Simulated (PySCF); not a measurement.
# C₄H₇NSi: core binding energies at several levels of theory, part 2 of 4

PySCF 2.14.0. Atoms count from 0.

### 5 X-ray photoelectron lines: PBE0, X2C

The job: settings as JSON, then the geometry in Å.

```
{"job": {"kind": "xps", "xc": "PBE0"}, "charge": 0, "multiplicity": 1}
C      2.063839     0.203182    -0.446168
Si     0.543416     0.106430     0.625753
C     -0.758148    -1.173743     0.323990
C     -1.147378     0.237677    -0.198629
C     -2.233045     0.924948     0.432544
N     -3.099023     1.479068     0.971133
H      2.441326     1.235279    -0.501856
H      1.826353    -0.134977    -1.465801
H      2.867407    -0.437241    -0.050613
H      0.634901     0.676406     1.991082
H     -1.353935    -1.540227     1.166735
H     -0.622403    -1.931240    -0.455208
H     -1.152128     0.344809    -1.290904
```

Method: delta-SCF UKS PBE0, pcX-2 on the ionised atom, pcseg-1 elsewhere, spin-free X2C.

The log of the run:

```text
ground state, core basis on atom 0 (C), 154 functions
  cycle   1  E = -501.00393179  |g| = 4.83e-01
  cycle   2  E = -500.88621529  |g| = 8.79e-01
  cycle   3  E = -501.05861051  |g| = 1.79e-01
  cycle   4  E = -501.06597447  |g| = 3.98e-02
  cycle   5  E = -501.06633465  |g| = 1.21e-02
  cycle   6  E = -501.06637445  |g| = 2.04e-03
  cycle   7  E = -501.06637583  |g| = 7.43e-04
  cycle   8  E = -501.06637541  |g| = 1.29e-04
  E(ground) = -501.06646697 Eh
hole in C 1s of atom 0
  cycle   1  E = -489.82759882  |g| = 1.51e+00
  cycle   2  E = -489.46525827  |g| = 1.58e+00
  cycle   3  E = -490.35581371  |g| = 2.70e-01
  cycle   4  E = -490.37938533  |g| = 1.42e-01
  cycle   5  E = -490.38909373  |g| = 4.62e-02
  cycle   6  E = -490.38974192  |g| = 2.44e-02
  cycle   7  E = -490.39003361  |g| = 3.27e-03
  cycle   8  E = -490.39004108  |g| = 1.52e-03
  cycle   9  E = -490.39004270  |g| = 5.53e-04
  cycle  10  E = -490.39004336  |g| = 2.75e-04
  E(ion) = -490.39016897 Eh   <S^2> = 0.7628   hole on atom = 1.000   binding energy = 290.517 eV
ground state, core basis on atom 1 (Si), 165 functions
  cycle   1  E = -501.13615279  |g| = 2.09e-01
  cycle   2  E = -501.13619307  |g| = 3.07e-02
  cycle   3  E = -501.13613044  |g| = 3.02e-02
  cycle   4  E = -501.13629402  |g| = 1.38e-02
  cycle   5  E = -501.13633380  |g| = 2.13e-03
  cycle   6  E = -501.13633579  |g| = 3.20e-04
  E(ground) = -501.13641888 Eh
hole in Si 1s of atom 1
  cycle   1  E = -432.26073701  |g| = 4.39e+00
  cycle   2  E = -432.49874697  |g| = 2.00e+00
  cycle   3  E = -432.97590748  |g| = 8.13e-01
  cycle   4  E = -433.25160721  |g| = 4.50e-01
  cycle   5  E = -433.32088466  |g| = 2.45e-01
  cycle   6  E = -433.34849971  |g| = 3.34e-02
  cycle   7  E = -433.34898966  |g| = 1.64e-02
  cycle   8  E = -433.34913223  |g| = 1.80e-03
  cycle   9  E = -433.34913400  |g| = 6.60e-04
  cycle  10  E = -433.34913431  |g| = 2.92e-04
  E(ion) = -433.34920207 Eh   <S^2> = 0.7523   hole on atom = 1.000   binding energy = 1844.584 eV
hole in Si 2p of atom 1
  cycle   1  E = -496.86976521  |g| = 1.23e+00
  cycle   2  E = -496.78346553  |g| = 1.06e+00
  cycle   3  E = -497.15207337  |g| = 3.23e-01
  cycle   4  E = -497.19188467  |g| = 1.91e-01
  cycle   5  E = -497.20520018  |g| = 7.18e-02
  cycle   6  E = -497.20764825  |g| = 1.80e-02
  cycle   7  E = -497.20782396  |g| = 2.50e-03
  cycle   8  E = -497.20782893  |g| = 1.08e-03
  cycle   9  E = -497.20783093  |g| = 5.51e-04
  cycle  10  E = -497.20783125  |g| = 2.98e-04
  E(ion) = -497.20791653 Eh   <S^2> = 0.7556   hole on atom = 1.002   binding energy = 106.900 eV
  2p3/2 = 106.663 eV   2p1/2 = 107.279 eV
ground state, core basis on atom 2 (C), 154 functions
  cycle   1  E = -501.06877768  |g| = 5.90e-02
  cycle   2  E = -501.06874989  |g| = 1.96e-02
  cycle   3  E = -501.06866287  |g| = 2.78e-02
  cycle   4  E = -501.06883791  |g| = 7.41e-03
  cycle   5  E = -501.06885182  |g| = 7.65e-04
  cycle   6  E = -501.06885038  |g| = 1.09e-04
  E(ground) = -501.06871083 Eh
hole in C 1s of atom 2
  cycle   1  E = -489.82674967  |g| = 1.52e+00
  cycle   2  E = -489.20764738  |g| = 1.79e+00
  cycle   3  E = -490.33858343  |g| = 3.84e-01
  cycle   4  E = -490.32797432  |g| = 4.12e-01
  cycle   5  E = -490.40336122  |g| = 5.75e-02
  cycle   6  E = -490.40484005  |g| = 1.24e-02
  cycle   7  E = -490.40492658  |g| = 3.01e-03
  cycle   8  E = -490.40493518  |g| = 1.55e-03
  cycle   9  E = -490.40493727  |g| = 6.46e-04
  cycle  10  E = -490.40493843  |g| = 2.24e-04
  E(ion) = -490.40478256 Eh   <S^2> = 0.7656   hole on atom = 1.000   binding energy = 290.180 eV
ground state, core basis on atom 3 (C), 154 functions
  cycle   1  E = -501.06969299  |g| = 5.94e-02
  cycle   2  E = -501.06962240  |g| = 2.48e-02
  cycle   3  E = -501.06951366  |g| = 3.34e-02
  cycle   4  E = -501.06975032  |g| = 8.46e-03
  cycle   5  E = -501.06976690  |g| = 3.41e-04
  E(ground) = -501.06980324 Eh
hole in C 1s of atom 3
  cycle   1  E = -489.80546272  |g| = 1.53e+00
  cycle   2  E = -488.99667772  |g| = 1.93e+00
  cycle   3  E = -490.20827357  |g| = 6.31e-01
  cycle   4  E = -490.28657785  |g| = 4.65e-01
  cycle   5  E = -490.38038162  |g| = 5.17e-02
  cycle   6  E = -490.38150475  |g| = 1.27e-02
  cycle   7  E = -490.38159288  |g| = 3.06e-03
  cycle   8  E = -490.38159784  |g| = 1.48e-03
  cycle   9  E = -490.38160160  |g| = 5.90e-04
  cycle  10  E = -490.38160169  |g| = 2.40e-04
  E(ion) = -490.38157860 Eh   <S^2> = 0.7644   hole on atom = 1.000   binding energy = 290.841 eV
ground state, core basis on atom 4 (C), 154 functions
  cycle   1  E = -501.07243511  |g| = 6.33e-02
  cycle   2  E = -501.07231621  |g| = 3.54e-02
  cycle   3  E = -501.07236669  |g| = 3.26e-02
  cycle   4  E = -501.07256078  |g| = 1.18e-02
  cycle   5  E = -501.07259389  |g| = 9.36e-04
  cycle   6  E = -501.07259543  |g| = 1.44e-04
  E(ground) = -501.07253056 Eh
hole in C 1s of atom 4
  cycle   1  E = -489.82406124  |g| = 1.51e+00
  cycle   2  E = -488.84097821  |g| = 1.96e+00
  cycle   3  E = -490.26071051  |g| = 4.68e-01
  cycle   4  E = -490.34989468  |g| = 1.81e-01
  cycle   5  E = -490.36377916  |g| = 6.45e-02
  cycle   6  E = -490.36545828  |g| = 4.14e-02
  cycle   7  E = -490.36631840  |g| = 9.33e-03
  cycle   8  E = -490.36643529  |g| = 5.36e-03
  cycle   9  E = -490.36653767  |g| = 2.84e-03
  cycle  10  E = -490.36657015  |g| = 1.40e-03
  cycle  11  E = -490.36657301  |g| = 3.92e-04
  E(ion) = -490.36646897 Eh   <S^2> = 0.7921   hole on atom = 1.000   binding energy = 291.327 eV
ground state, core basis on atom 5 (N), 154 functions
  cycle   1  E = -501.07970324  |g| = 7.68e-02
  cycle   2  E = -501.07878060  |g| = 7.26e-02
  cycle   3  E = -501.07919055  |g| = 5.77e-02
  cycle   4  E = -501.07989893  |g| = 1.75e-03
  cycle   5  E = -501.07989991  |g| = 4.21e-04
  E(ground) = -501.07989809 Eh
hole in N 1s of atom 5
  cycle   1  E = -485.53524535  |g| = 1.85e+00
  cycle   2  E = -483.99139297  |g| = 2.39e+00
  cycle   3  E = -486.02310271  |g| = 6.23e-01
  cycle   4  E = -486.17520515  |g| = 3.45e-01
  cycle   5  E = -486.23846987  |g| = 1.05e-01
  cycle   6  E = -486.24251676  |g| = 2.36e-02
  cycle   7  E = -486.24279730  |g| = 9.87e-03
  cycle   8  E = -486.24286199  |g| = 3.98e-03
  cycle   9  E = -486.24288208  |g| = 1.98e-03
  cycle  10  E = -486.24289235  |g| = 1.13e-03
  cycle  11  E = -486.24289362  |g| = 2.39e-04
  E(ion) = -486.24284842 Eh   <S^2> = 0.7815   hole on atom = 1.000   binding energy = 403.737 eV
```

It took 52 s on 1 thread of Arm Neoverse V2, shared host; peak memory 0.63 GiB.

The holes in one table. −ε is the ground-state orbital energy:

| hole | stands for | environment | ΔSCF (eV; 2p as the shell's mean) | −ε (eV) | ⟨S²⟩ |
| --- | --- | --- | --- | --- | --- |
| C1s on C0 | C0 | methyl carbon bonded to Si | 290.52 | 278.8 | 0.763 |
| Si1s on Si1 | Si1 | silicon bonded to 3 C, H, in a 3-membered ring | 1844.58 | 1807.2 | 0.752 |
| Si2p on Si1 | Si1 | silicon bonded to 3 C, H, in a 3-membered ring | 106.87 | 100.1 | 0.756 |
| C1s on C2 | C2 | three-membered-ring carbon | 290.18 | 278.9 | 0.766 |
| C1s on C3 | C3 | three-membered-ring carbon | 290.84 | 279.5 | 0.764 |
| C1s on C4 | C4 | nitrile carbon | 291.33 | 279.1 | 0.792 |
| N1s on N5 | N5 | nitrile nitrogen | 403.74 | 391.1 | 0.782 |

With the spin-orbit splitting: Si1 2p3/2 106.66, 2p1/2 107.28 eV. The table gives each 2p level as the mean over the whole 2p shell (two parts 2p3/2, one part 2p1/2), which differs a little from the single hole in the log.

### 6 Core holes by ΔSCF: PBE, X2C

Same as in step 5 but for these lines:

```diff
@@ -1,2 +1,2 @@
-{"job": {"kind": "xps", "xc": "PBE0"}, "charge": 0, "multiplicity": 1}
+{"job": {"kind": "xps", "xc": "PBE"}, "charge": 0, "multiplicity": 1}
 C      2.063839     0.203182    -0.446168
```

Method: delta-SCF UKS PBE, pcX-2 on the ionised atom, pcseg-1 elsewhere, spin-free X2C.

The log of the run:

```text
ground state, core basis on atom 0 (C), 154 functions
  cycle   1  E = -500.92140424  |g| = 6.23e-01
  cycle   2  E = -500.62147235  |g| = 1.24e+00
  cycle   3  E = -500.98693666  |g| = 4.12e-01
  cycle   4  E = -501.02473342  |g| = 6.63e-02
  cycle   5  E = -501.02564491  |g| = 3.44e-02
  cycle   6  E = -501.02596261  |g| = 7.51e-03
  cycle   7  E = -501.02597788  |g| = 1.79e-03
  cycle   8  E = -501.02598102  |g| = 3.82e-04
  E(ground) = -501.02606296 Eh
hole in C 1s of atom 0
  cycle   1  E = -489.79955139  |g| = 1.52e+00
  cycle   2  E = -484.64261435  |g| = 3.21e+00
  cycle   3  E = -489.69335673  |g| = 1.06e+00
  cycle   4  E = -489.91967865  |g| = 9.16e-01
  cycle   5  E = -490.21796026  |g| = 5.32e-01
  cycle   6  E = -490.35694310  |g| = 1.07e-01
  cycle   7  E = -490.36275088  |g| = 4.71e-02
  cycle   8  E = -490.36392870  |g| = 1.35e-02
  cycle   9  E = -490.36402085  |g| = 4.02e-03
  cycle  10  E = -490.36402904  |g| = 1.48e-03
  cycle  11  E = -490.36402954  |g| = 6.70e-04
  cycle  12  E = -490.36402996  |g| = 1.84e-04
  E(ion) = -490.36416036 Eh   <S^2> = 0.7605   hole on atom = 1.000   binding energy = 290.125 eV
ground state, core basis on atom 1 (Si), 165 functions
  cycle   1  E = -501.09617912  |g| = 2.68e-01
  cycle   2  E = -501.09607187  |g| = 5.04e-02
  cycle   3  E = -501.09513867  |g| = 7.51e-02
  cycle   4  E = -501.09603553  |g| = 4.38e-02
  cycle   5  E = -501.09644192  |g| = 6.29e-03
  cycle   6  E = -501.09645159  |g| = 1.27e-03
  cycle   7  E = -501.09645201  |g| = 2.11e-04
  E(ground) = -501.09654709 Eh
hole in Si 1s of atom 1
  cycle   1  E = -432.25556955  |g| = 4.42e+00
  cycle   2  E = -431.32853755  |g| = 2.69e+00
  cycle   3  E = -430.86564838  |g| = 1.98e+00
  cycle   4  E = -433.00930223  |g| = 8.17e-01
  cycle   5  E = -432.96223524  |g| = 8.87e-01
  cycle   6  E = -433.34038257  |g| = 1.53e-01
  cycle   7  E = -433.34989717  |g| = 7.11e-02
  cycle   8  E = -433.35232595  |g| = 2.04e-02
  cycle   9  E = -433.35254202  |g| = 6.52e-03
  cycle  10  E = -433.35256310  |g| = 2.35e-03
  cycle  11  E = -433.35256620  |g| = 3.03e-04
  E(ion) = -433.35264040 Eh   <S^2> = 0.7517   hole on atom = 1.000   binding energy = 1843.406 eV
hole in Si 2p of atom 1
  cycle   1  E = -496.84056915  |g| = 1.24e+00
  cycle   2  E = -496.04797543  |g| = 1.60e+00
  cycle   3  E = -496.89052307  |g| = 7.41e-01
  cycle   4  E = -497.09584294  |g| = 4.38e-01
  cycle   5  E = -497.15777573  |g| = 2.09e-01
  cycle   6  E = -497.17903582  |g| = 6.30e-02
  cycle   7  E = -497.18116328  |g| = 1.17e-02
  cycle   8  E = -497.18123120  |g| = 3.57e-03
  cycle   9  E = -497.18123694  |g| = 1.53e-03
  cycle  10  E = -497.18123723  |g| = 3.73e-04
  E(ion) = -497.18133641 Eh   <S^2> = 0.7529   hole on atom = 1.002   binding energy = 106.538 eV
  2p3/2 = 106.296 eV   2p1/2 = 106.920 eV
ground state, core basis on atom 2 (C), 154 functions
  cycle   1  E = -501.02787698  |g| = 7.45e-02
  cycle   2  E = -501.02761199  |g| = 3.88e-02
  cycle   3  E = -501.02698337  |g| = 6.57e-02
  cycle   4  E = -501.02790807  |g| = 2.29e-02
  cycle   5  E = -501.02803031  |g| = 2.48e-03
  cycle   6  E = -501.02803148  |g| = 4.81e-04
  E(ground) = -501.02782311 Eh
hole in C 1s of atom 2
  cycle   1  E = -489.79885447  |g| = 1.53e+00
  cycle   2  E = -488.21808494  |g| = 2.34e+00
  cycle   3  E = -490.13514015  |g| = 7.18e-01
  cycle   4  E = -490.02049908  |g| = 8.61e-01
  cycle   5  E = -490.36562803  |g| = 1.58e-01
  cycle   6  E = -490.37661903  |g| = 4.83e-02
  cycle   7  E = -490.37777320  |g| = 1.30e-02
  cycle   8  E = -490.37784831  |g| = 4.60e-03
  cycle   9  E = -490.37786248  |g| = 8.30e-04
  cycle  10  E = -490.37786275  |g| = 2.83e-04
  E(ion) = -490.37763479 Eh   <S^2> = 0.7625   hole on atom = 1.000   binding energy = 289.806 eV
ground state, core basis on atom 3 (C), 154 functions
  cycle   1  E = -501.02844906  |g| = 7.36e-02
  cycle   2  E = -501.02815563  |g| = 4.03e-02
  cycle   3  E = -501.02735584  |g| = 7.21e-02
  cycle   4  E = -501.02843486  |g| = 2.14e-02
  cycle   5  E = -501.02854009  |g| = 1.06e-03
  cycle   6  E = -501.02854157  |g| = 2.08e-04
  E(ground) = -501.02855484 Eh
hole in C 1s of atom 3
  cycle   1  E = -489.77724321  |g| = 1.54e+00
  cycle   2  E = -487.67865540  |g| = 2.66e+00
  cycle   3  E = -489.85323584  |g| = 1.04e+00
  cycle   4  E = -490.09483094  |g| = 7.51e-01
  cycle   5  E = -490.34775015  |g| = 1.22e-01
  cycle   6  E = -490.35375151  |g| = 3.93e-02
  cycle   7  E = -490.35450616  |g| = 1.21e-02
  cycle   8  E = -490.35457285  |g| = 4.10e-03
  cycle   9  E = -490.35458183  |g| = 7.68e-04
  cycle  10  E = -490.35458229  |g| = 2.79e-04
  E(ion) = -490.35452441 Eh   <S^2> = 0.7616   hole on atom = 1.000   binding energy = 290.455 eV
ground state, core basis on atom 4 (C), 154 functions
  cycle   1  E = -501.03172190  |g| = 7.79e-02
  cycle   2  E = -501.03094906  |g| = 6.65e-02
  cycle   3  E = -501.03042867  |g| = 8.27e-02
  cycle   4  E = -501.03174185  |g| = 2.69e-02
  cycle   5  E = -501.03191780  |g| = 2.79e-03
  cycle   6  E = -501.03192214  |g| = 5.47e-04
  cycle   7  E = -501.03192042  |g| = 1.36e-04
  E(ground) = -501.03179479 Eh
hole in C 1s of atom 4
  cycle   1  E = -489.80059889  |g| = 1.52e+00
  cycle   2  E = -484.61278127  |g| = 2.97e+00
  cycle   3  E = -485.65888823  |g| = 1.99e+00
  cycle   4  E = -489.73433394  |g| = 1.13e+00
  cycle   5  E = -490.30337410  |g| = 2.63e-01
  cycle   6  E = -490.30038820  |g| = 3.02e-01
  cycle   7  E = -490.34544606  |g| = 7.48e-02
  cycle   8  E = -490.34748980  |g| = 2.22e-02
  cycle   9  E = -490.34770493  |g| = 1.14e-02
  cycle  10  E = -490.34777273  |g| = 4.79e-03
  cycle  11  E = -490.34778410  |g| = 1.50e-03
  cycle  12  E = -490.34778564  |g| = 3.94e-04
  E(ion) = -490.34761150 Eh   <S^2> = 0.7722   hole on atom = 1.000   binding energy = 290.731 eV
ground state, core basis on atom 5 (N), 154 functions
  cycle   1  E = -501.03912318  |g| = 9.59e-02
  cycle   2  E = -501.03566382  |g| = 1.32e-01
  cycle   3  E = -501.03716014  |g| = 1.02e-01
  cycle   4  E = -501.03941971  |g| = 4.12e-03
  cycle   5  E = -501.03942496  |g| = 1.45e-03
  cycle   6  E = -501.03942433  |g| = 2.25e-04
  E(ground) = -501.03938733 Eh
hole in N 1s of atom 5
  cycle   1  E = -485.51067051  |g| = 1.87e+00
  cycle   2  E = -482.24852522  |g| = 2.89e+00
  cycle   3  E = -485.72947637  |g| = 8.90e-01
  cycle   4  E = -486.03392918  |g| = 6.31e-01
  cycle   5  E = -486.18948051  |g| = 2.73e-01
  cycle   6  E = -486.21618313  |g| = 7.35e-02
  cycle   7  E = -486.21874969  |g| = 2.15e-02
  cycle   8  E = -486.21897600  |g| = 8.55e-03
  cycle   9  E = -486.21901953  |g| = 2.19e-03
  cycle  10  E = -486.21902188  |g| = 6.58e-04
  cycle  11  E = -486.21902235  |g| = 2.33e-04
  E(ion) = -486.21893231 Eh   <S^2> = 0.7713   hole on atom = 1.000   binding energy = 403.285 eV
```

Run time: 27 s. Hardware: 1 thread of Arm Neoverse V2, shared host; peak memory 0.6 GiB.

The holes in one table. −ε is the ground-state orbital energy:

| hole | stands for | environment | ΔSCF (eV; 2p as the shell's mean) | −ε (eV) | ⟨S²⟩ |
| --- | --- | --- | --- | --- | --- |
| C1s on C0 | C0 | methyl carbon bonded to Si | 290.13 | 269.6 | 0.761 |
| Si1s on Si1 | Si1 | silicon bonded to 3 C, H, in a 3-membered ring | 1843.41 | 1783.9 | 0.752 |
| Si2p on Si1 | Si1 | silicon bonded to 3 C, H, in a 3-membered ring | 106.50 | 94.5 | 0.753 |
| C1s on C2 | C2 | three-membered-ring carbon | 289.81 | 269.7 | 0.762 |
| C1s on C3 | C3 | three-membered-ring carbon | 290.46 | 270.3 | 0.762 |
| C1s on C4 | C4 | nitrile carbon | 290.73 | 269.7 | 0.772 |
| N1s on N5 | N5 | nitrile nitrogen | 403.29 | 380.1 | 0.771 |

With the spin-orbit splitting: Si1 2p3/2 106.30, 2p1/2 106.92 eV. The table gives each 2p level as the mean over the whole 2p shell (two parts 2p3/2, one part 2p1/2), which differs a little from the single hole in the log.

(Continued in part 3 of 4.)
